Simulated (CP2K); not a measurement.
# SiN2H5OF (SMILES N[Si](N)(O)F): PBE/TZV2P-MOLOPT-PBE-GTH (core potential)

Aim: the energy change on altering one bond length of SiN2H5OF at PBE/TZV2P-MOLOPT-PBE-GTH (core potential), from 2 runs. 

The calculation is run with CP2K 2026.2.

## 1. The structure to begin with

SiN2H5OF has 10 atoms, charge 0, and is taken as a singlet. As SMILES, `N[Si](N)(O)F`. The shape is that of a PBE0-D4/def2-TZVP optimisation. This is one conformer, not always the lowest.

Bond lengths: N1–Si2 1.685 Å, Si2–N3 1.695 Å, Si2–O4 1.637 Å, Si2–F5 1.605 Å, N1–H6 1.004 Å, N1–H7 1.005 Å, N3–H8 1.005 Å, N3–H9 1.005 Å, O4–H10 0.958 Å. Some angles: N1–Si2–N3 109.0°, N1–Si2–O4 103.8°, N1–Si2–F5 116.8°, N3–Si2–O4 119.6°, N3–Si2–F5 102.6°, O4–Si2–F5 105.7°, Si2–N1–H6 122.0°, Si2–N1–H7 121.9°, Si2–N3–H8 121.3°, Si2–N3–H9 121.7°.

## 2. A single-point energy at PBE/TZV2P-MOLOPT-PBE-GTH (core potential)

File molecule.xyz:

```xyz
10

N     -0.415800     1.495400    -0.024800
Si     0.063400    -0.096400    -0.298300
N     -0.488700    -1.065100     0.977800
O      1.671000     0.022600    -0.585100
F     -0.553900    -0.827100    -1.586600
H     -1.328300     1.723100     0.327300
H      0.046600     2.272000    -0.464100
H     -0.741200    -2.027100     0.831100
H     -0.238900    -0.873700     1.932500
H      2.068800    -0.674900    -1.106900
```

File mol.inp:

```
&GLOBAL
  PROJECT_NAME mol
  RUN_TYPE ENERGY
  PRINT_LEVEL MEDIUM
&END
&FORCE_EVAL
  METHOD QS
  &DFT
    BASIS_SET_FILE_NAME BASIS_MOLOPT_UZH
    POTENTIAL_FILE_NAME POTENTIAL_UZH
    CHARGE 0
    MULTIPLICITY 1
    &QS
      METHOD GPW
      EPS_DEFAULT 1.0E-10
    &END
    &MGRID
      CUTOFF 400
      REL_CUTOFF 50
      NGRIDS 4
    &END
    &POISSON
      PERIODIC NONE
      POISSON_SOLVER MULTIPOLE
    &END
    &SCF
      SCF_GUESS ATOMIC
      EPS_SCF 1.0E-06
      MAX_SCF 150
      ADDED_MOS 3
      &DIAGONALIZATION
        ALGORITHM STANDARD
      &END
      &MIXING
        METHOD PULAY_MIXING
        ALPHA 0.3
        NBUFFER 4
      &END
    &END
    &XC
      &XC_FUNCTIONAL PBE
      &END
    &END
    &PRINT
      &MOMENTS
        PERIODIC F
        REFERENCE COM
        MAX_MOMENT 1
      &END
      &MO ON
        ENERGIES T
        OCCUPATION_NUMBERS T
        NDIGITS 6
        &EACH
          QS_SCF 0
        &END
        ADD_LAST NUMERIC
      &END
      &HIRSHFELD OFF
      &END
    &END
  &END
  &SUBSYS
    &CELL
      ABC [angstrom] 10.4 11.3 10.5
      PERIODIC NONE
    &END
    &TOPOLOGY
      COORD_FILE_NAME molecule.xyz
      COORD_FILE_FORMAT XYZ
      &CENTER_COORDINATES
      &END
    &END
    &KIND N
      BASIS_SET TZV2P-MOLOPT-PBE-GTH-q5
      POTENTIAL GTH-PBE-q5
    &END
    &KIND Si
      BASIS_SET TZV2P-MOLOPT-PBE-GTH-q4
      POTENTIAL GTH-PBE-q4
    &END
    &KIND O
      BASIS_SET TZV2P-MOLOPT-PBE-GTH-q6
      POTENTIAL GTH-PBE-q6
    &END
    &KIND F
      BASIS_SET TZV2P-MOLOPT-PBE-GTH-q7
      POTENTIAL GTH-PBE-q7
    &END
    &KIND H
      BASIS_SET TZV2P-MOLOPT-PBE-GTH-q1
      POTENTIAL GTH-PBE-q1
    &END
  &END
&END
```

Launch:

```bash
OMP_NUM_THREADS=1 cp2k.psmp -i mol.inp > mol.out 2>&1
```

The program printed:

```text
CP2K| version string:                                       CP2K version 2026.2
[...]
 GLOBAL| Method name                                                        CP2K
[...]
 GLOBAL| Run type                                                         ENERGY
[...]
 DFT| Spin restricted Kohn-Sham (RKS) calculation                            RKS
 DFT| Multiplicity                                                             1
[...]
 DFT| Charge                                                                   0
[...]
 FUNCTIONAL| PBE:
 QS| Method:                                                                 GPW
[...]
 QS| Density cutoff [a.u.]:                                                200.0
[...]
 QS| Relative density cutoff [a.u.]:                                        25.0
[...]
                             - Atoms:                                         10
[...]
                             - Spherical basis functions:                    215
[...]
 Number of electrons:                                                         32
[...]
     1 NoMix/Diag. 0.30E+00    3.6     0.89108209       -66.8436613567 -6.68E+01
[...]
    32 Pulay/Diag. 0.30E+00    3.2     0.00000059       -67.2567421539  5.73E-06
  *** SCF run converged in    32 steps ***
[...]
  Overlap energy of the core charge distribution:               0.00000055009538
  Self energy of the core charge distribution:               -172.87988243797901
  Core Hamiltonian energy:                                     49.89283822502889
  Hartree energy:                                              72.19925953322746
  Exchange-correlation energy:                                -16.46895802430011
  Total energy:                                               -67.25674215392736
[...]
                     Mulliken Population Analysis
 #  Atom  Element  Kind  Atomic population                           Net charge
       1     N        1          5.256242                             -0.256242
       2     Si       2          3.092199                              0.907801
       3     N        1          5.280501                             -0.280501
       4     O        3          6.380874                             -0.380874
       5     F        4          7.378692                             -0.378692
       6     H        5          0.937580                              0.062420
       7     H        5          0.932175                              0.067825
       8     H        5          0.933453                              0.066547
       9     H        5          0.940643                              0.059357
      10     H        5          0.867642                              0.132358
 # Total charge                             32.000000                  0.000000
[...]
  Dipole moment [Debye]
    X= -0.2949041E-01 Y= -0.2179866E+00 Z=  0.1086546E+01  Total=      1.1085895
 ENERGY| Total FORCE_EVAL ( QS ) energy [hartree]            -67.256742153927362
[...]
```

It took 2 min on 1 thread of Intel Xeon Platinum 8259CL at 2.50GHz (Skylake/Cascade Lake), shared host; peak memory 1.3 GiB.

## 3. The distorted shape

File molecule.inp:

```
&GLOBAL
   PROJECT_NAME molecule
   RUN_TYPE ENERGY
   PRINT_LEVEL MEDIUM
&END GLOBAL

&FORCE_EVAL
   METHOD QS
   &DFT
      BASIS_SET_FILE_NAME BASIS_MOLOPT_UZH
      POTENTIAL_FILE_NAME POTENTIAL_UZH
      &QS
         METHOD GPW
         EPS_DEFAULT 1.0E-10
      &END QS
      &MGRID
         CUTOFF 400
         REL_CUTOFF 50
         NGRIDS 4
      &END MGRID
      &POISSON
         PERIODIC NONE
         POISSON_SOLVER MULTIPOLE
      &END POISSON
      # SCF settings
      &SCF
         SCF_GUESS ATOMIC
         EPS_SCF 1.0E-06
         MAX_SCF 40
         &OT
            MINIMIZER DIIS
            PRECONDITIONER FULL_SINGLE_INVERSE
         &END OT
         &OUTER_SCF
            EPS_SCF 1.0E-06
            MAX_SCF 8
         &END OUTER_SCF
      &END SCF
      &XC
         &XC_FUNCTIONAL PBE
         &END XC_FUNCTIONAL
      &END XC
      &PRINT
         &MOMENTS
            PERIODIC F
            REFERENCE COM
            MAX_MOMENT 1
         &END MOMENTS
         &MO_CUBES
            NLUMO 5
            NHOMO -1
            WRITE_CUBE F
         &END MO_CUBES
         &HIRSHFELD OFF
         &END HIRSHFELD
      &END PRINT
   &END DFT
   # atoms, cell and kinds
   &SUBSYS
      # vacuum box
      &CELL
         ABC 10.9 11.3 10.7
         PERIODIC NONE
      &END CELL
      &COORD
         N     -0.893180     2.332434     0.601386
         Si    -0.413980     0.740634     0.327886
         N     -0.966080    -0.228066     1.603986
         O      1.193620     0.859634     0.041086
         F     -1.031280     0.009934    -0.960414
         H     -1.805680     2.560134     0.953486
         H     -0.430780     3.109034     0.162086
         H     -1.218580    -1.190066     1.457286
         H     -0.716280    -0.036666     2.558686
         H      2.068800    -0.674900    -1.106900
      &END COORD
      &TOPOLOGY
         &CENTER_COORDINATES
         &END CENTER_COORDINATES
      &END TOPOLOGY
      &KIND N
         BASIS_SET TZV2P-MOLOPT-PBE-GTH-q5
         POTENTIAL GTH-PBE-q5
      &END KIND
      &KIND Si
         BASIS_SET TZV2P-MOLOPT-PBE-GTH-q4
         POTENTIAL GTH-PBE-q4
      &END KIND
      &KIND O
         BASIS_SET TZV2P-MOLOPT-PBE-GTH-q6
         POTENTIAL GTH-PBE-q6
      &END KIND
      &KIND F
         BASIS_SET TZV2P-MOLOPT-PBE-GTH-q7
         POTENTIAL GTH-PBE-q7
      &END KIND
      &KIND H
         BASIS_SET TZV2P-MOLOPT-PBE-GTH-q1
         POTENTIAL GTH-PBE-q1
      &END KIND
   &END SUBSYS
&END FORCE_EVAL
```

Launch:

```bash
OMP_NUM_THREADS=1 cp2k.psmp -i molecule.inp > molecule.out 2>&1
```

The program printed:

```text
CP2K| version string:                                       CP2K version 2026.2
[...]
 GLOBAL| Method name                                                        CP2K
[...]
 GLOBAL| Run type                                                         ENERGY
[...]
 DFT| Spin restricted Kohn-Sham (RKS) calculation                            RKS
 DFT| Multiplicity                                                             1
[...]
 DFT| Charge                                                                   0
[...]
 FUNCTIONAL| PBE:
 QS| Method:                                                                 GPW
[...]
 QS| Density cutoff [a.u.]:                                                200.0
[...]
 QS| Relative density cutoff [a.u.]:                                        25.0
[...]
                             - Atoms:                                         10
[...]
                             - Spherical basis functions:                    215
[...]
 Number of electrons:                                                         32
[...]
     1 OT DIIS     0.80E-01    3.1     0.11467859       -63.2075784379 -6.32E+01
[...]
    16 OT DIIS     0.80E-01    4.3     0.00000085       -67.0734697917 -1.48E-10
  *** SCF run converged in    16 steps ***
[...]
  Overlap energy of the core charge distribution:               0.00000051530349
  Self energy of the core charge distribution:               -172.87988243797901
  Core Hamiltonian energy:                                     49.43416877545561
  Hartree energy:                                              72.62269568787841
  Exchange-correlation energy:                                -16.25045233233440
  Total energy:                                               -67.07346979167589
[...]
                     Mulliken Population Analysis
 #  Atom  Element  Kind  Atomic population                           Net charge
       1     N        1          5.227903                             -0.227903
       2     Si       2          3.100726                              0.899274
       3     N        1          5.267321                             -0.267321
       4     O        3          6.500963                             -0.500963
       5     F        4          7.374737                             -0.374737
       6     H        5          0.932091                              0.067909
       7     H        5          0.924999                              0.075001
       8     H        5          0.927460                              0.072540
       9     H        5          0.938333                              0.061667
      10     H        5          0.805468                              0.194532
 # Total charge                             32.000000                 -0.000000
[...]
  Dipole moment [Debye]
    X= -0.6411294E+00 Y= -0.1236254E+00 Z=  0.1183443E+01  Total=      1.3516162
[...]
 HOMO - LUMO gap [eV] :    0.418100
 ENERGY| Total FORCE_EVAL ( QS ) energy [hartree]            -67.073469791675890
[...]
```

Wall time 3.6 min (1 thread of Intel Xeon Platinum 8259CL at 2.50GHz (Skylake/Cascade Lake), shared host); peak memory 1 GiB.

## 4. Summary of results

Level: PBE/TZV2P-MOLOPT-PBE-GTH (core potential).

| quantity | value |
| --- | --- |
| first shape: total energy | -67.25674 Eh |
| first shape: dipole moment | 1.11 D |
| first shape: HOMO energy | -6.22 eV |
| first shape: LUMO energy | -0.39 eV |
| first shape: HOMO–LUMO gap | 5.83 eV |
| distorted shape: total energy | -67.07347 Eh |
| distorted shape: dipole moment | 1.35 D |
| distorted shape: HOMO energy | -6.13 eV |
| distorted shape: LUMO energy | -5.71 eV |
| distorted shape: HOMO–LUMO gap | 0.42 eV |
| energy change with the O4–H10 bond stretched from 0.958 to 2.107 Å | 4.987 eV |

One bond (distorted shape) is far stretched, which a spin-restricted single reference describes badly; a broken-symmetry solution may lie lower. With the O4–H10 bond stretched from 0.958 to 2.107 Å the energy rises by 4.99 eV (481 kJ/mol). The first shape isn't relaxed at this level, so the change isn't measured from a minimum. A restricted reference can't describe the breaking bond well at this length.
